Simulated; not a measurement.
# Ca8Ti8O24H: the cost of one run

Method: density functional theory, PAW datasets, plane waves.

## (1) The starting cell

41 atoms (8 Ca, 8 Ti, 24 O, 1 H); a = 7.683 Å, b = 7.683 Å, c = 7.683 Å, α = 90.00°, β = 90.00°, γ = 90.00°. All atoms were shaken off their sites by about 0.02 Å along each axis. Defect site 1: (0.250, 0.500, 0.500).

Plan of the steps: (2) PBEsol relaxation at the single k point (¼, ¼, ¼), on 1 × NVIDIA H100 80GB HBM3 with 2 threads of AMD EPYC 7R13; (3) HSE06 single point at the single k point (¼, ¼, ¼), on 1 × NVIDIA H100 80GB HBM3 with 2 threads of AMD EPYC 7R13; (4) r²SCAN single point at the single k point (¼, ¼, ¼), on 1 × NVIDIA H100 80GB HBM3 with 2 threads of AMD EPYC 7R13.

## (2) Relaxation of the positions (PBEsol)

in.yaml reads:

```yaml
crystal:
  lattice:
    - [7.682614, 0.000000, 0.000000]
    - [0.000000, 7.682614, 0.000000]
    - [0.000000, 0.000000, 7.682614]
  atoms:
    - { symbol: Ca, position: [0.995451, 0.003206, 0.001066] }
    - { symbol: Ca, position: [0.000143, 0.004071, 0.499689] }
    - { symbol: Ca, position: [0.998691, 0.492839, 0.001842] }
    - { symbol: Ca, position: [0.002027, 0.499803, 0.501966] }
    - { symbol: Ca, position: [0.499456, 0.995108, 0.003033] }
    - { symbol: Ca, position: [0.502342, 0.002123, 0.498297] }
    - { symbol: Ca, position: [0.502320, 0.500868, 0.001591] }
    - { symbol: Ca, position: [0.499247, 0.499255, 0.500627] }
    - { symbol: Ti, position: [0.254462, 0.252143, 0.250986] }
    - { symbol: Ti, position: [0.251239, 0.247888, 0.748687] }
    - { symbol: Ti, position: [0.250052, 0.749469, 0.252639] }
    - { symbol: Ti, position: [0.248494, 0.746942, 0.744364] }
    - { symbol: Ti, position: [0.753177, 0.252918, 0.249619] }
    - { symbol: Ti, position: [0.748015, 0.246685, 0.750495] }
    - { symbol: Ti, position: [0.745631, 0.751056, 0.249437] }
    - { symbol: Ti, position: [0.754786, 0.749554, 0.749206] }
    - { symbol: O, position: [0.247968, 0.247104, 0.992811] }
    - { symbol: O, position: [0.254692, 0.252431, 0.498452] }
    - { symbol: O, position: [0.248338, 0.753073, 0.998980] }
    - { symbol: O, position: [0.247888, 0.747605, 0.502707] }
    - { symbol: O, position: [0.751559, 0.247264, 0.000177] }
    - { symbol: O, position: [0.748778, 0.250662, 0.501824] }
    - { symbol: O, position: [0.749774, 0.751596, 0.000394] }
    - { symbol: O, position: [0.749174, 0.750919, 0.500580] }
    - { symbol: O, position: [0.998634, 0.248004, 0.251200] }
    - { symbol: O, position: [0.998831, 0.252921, 0.750268] }
    - { symbol: O, position: [0.003836, 0.751816, 0.251140] }
    - { symbol: O, position: [0.997524, 0.749515, 0.752565] }
    - { symbol: O, position: [0.501826, 0.253411, 0.248972] }
    - { symbol: O, position: [0.500181, 0.247678, 0.748536] }
    - { symbol: O, position: [0.500445, 0.750280, 0.252123] }
    - { symbol: O, position: [0.505038, 0.747365, 0.753730] }
    - { symbol: O, position: [0.248102, 0.004360, 0.252564] }
    - { symbol: O, position: [0.248570, 0.998562, 0.752993] }
    - { symbol: O, position: [0.251436, 0.501443, 0.246592] }
    - { symbol: O, position: [0.245476, 0.500220, 0.752606] }
    - { symbol: O, position: [0.752063, 0.999063, 0.247659] }
    - { symbol: O, position: [0.751974, 0.997400, 0.748126] }
    - { symbol: O, position: [0.752837, 0.501165, 0.247938] }
    - { symbol: O, position: [0.750740, 0.499598, 0.752940] }
    - { symbol: H, position: [0.253025, 0.503697, 0.500358] }
  symmetry: { detect: false }
kpoints:
  mp_grid: { grid: [1, 1, 1], shift: [0.25, 0.25, 0.25] }
hamiltonian:
  xc: pbesol
total_charge: 1
scf:
  occupations: { method: fermi_dirac, width: 0.01 }
relax:
  f_tol: 0.03
  max_steps: 80
  escape_saddle: false
  adjacent_minimum: "off"
output:
  forces: true
  eigenvalues: true
  populations: true
  charged_corrections: { epsilon: 150 }
```

Launch:

```sh
dft run in.yaml --threads 2 --pin off --max-ram 20900MiB --runs-dir r --events-out ev --progress --plain --backend cuda --devices 0, --max-vram 18GiB
```

What time and memory should one allow on 1 × NVIDIA H100 80GB HBM3 with 2 threads of AMD EPYC 7R13, shared host?

About 58 s, with a peak of 1.3 GiB on the host.
